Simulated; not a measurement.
# C5H4O2: the cost of one run

Computed with an electronic-structure code (the levels named in each step, unless a step's input says otherwise).

## (1) Starting point

Bond lengths: O1–C2 1.217 Å, C2–C3 1.465 Å, C3–C4 1.340 Å, C4–O5 1.342 Å, O5–C6 1.343 Å, C2–C7 1.465 Å, C6–C7 1.340 Å, C3–H8 1.077 Å, C4–H9 1.082 Å, C6–H10 1.082 Å, C7–H11 1.077 Å. Angles (14 of 16 angles, heavy atoms first): O1–C2–C3 123.9°, O1–C2–C7 124.0°, C3–C2–C7 112.1°, C2–C3–C4 121.0°, C3–C4–O5 124.2°, C4–O5–C6 117.4°, O5–C6–C7 124.2°, C2–C7–C6 121.1°, C2–C3–H8 118.2°, C4–C3–H8 120.8°, C3–C4–H9 124.1°, O5–C4–H9 111.7°, O5–C6–H10 111.7°, C7–C6–H10 124.1°.

Coordinates:

```xyz
11

O    -0.9164    2.1039    0.1351
C    -0.4312    0.9905    0.0654
C    -1.2191   -0.2438    0.0146
C    -0.6231   -1.4416   -0.0671
O     0.7064   -1.6222   -0.1072
C     1.4801   -0.5259   -0.0612
C     1.0089    0.7265    0.0169
H    -2.2932   -0.1632    0.0442
H    -1.1556   -2.3819   -0.1103
H     2.5315   -0.7769   -0.0956
H     1.6814    1.5678    0.0473
```

## (2) A rough first relaxation, PBE-D4/def2-SVP

Input file input.yaml:

```yaml
crystal:
  periodic: [false, false, false]
  atoms:
    - { symbol: O, position_ang: [-0.91644, 2.10394, 0.13512] }
    - { symbol: C, position_ang: [-0.43119, 0.99049, 0.06543] }
    - { symbol: C, position_ang: [-1.21914, -0.24377, 0.01459] }
    - { symbol: C, position_ang: [-0.62309, -1.44163, -0.0671] }
    - { symbol: O, position_ang: [0.70644, -1.6222, -0.1072] }
    - { symbol: C, position_ang: [1.4801, -0.52592, -0.06119] }
    - { symbol: C, position_ang: [1.00886, 0.72654, 0.01689] }
    - { symbol: H, position_ang: [-2.29316, -0.16324, 0.04425] }
    - { symbol: H, position_ang: [-1.15564, -2.38194, -0.11032] }
    - { symbol: H, position_ang: [2.53154, -0.77686, -0.09564] }
    - { symbol: H, position_ang: [1.68138, 1.56776, 0.04733] }
magnetization:
  spin_polarized: true
  initial_magnetization: 1
total_charge: 1
basis:
  gaussian: { orbitals: def2-SVP }
hamiltonian:
  xc: pbe
  dispersion: d4
relax:
  f_tol: 0.03
  max_steps: 200
```

Started as:

```console
dft run input.yaml --threads 4 --pin off --max-ram 10240MiB --backend cpu --events-out ev --progress --plain --runs-dir out
```

Q: Estimate wall time and peak memory on 4 threads of Intel Xeon Platinum 8259CL at 2.50GHz (Skylake/Cascade Lake), shared host.

About 33 s, with a peak of 0.33 GiB.
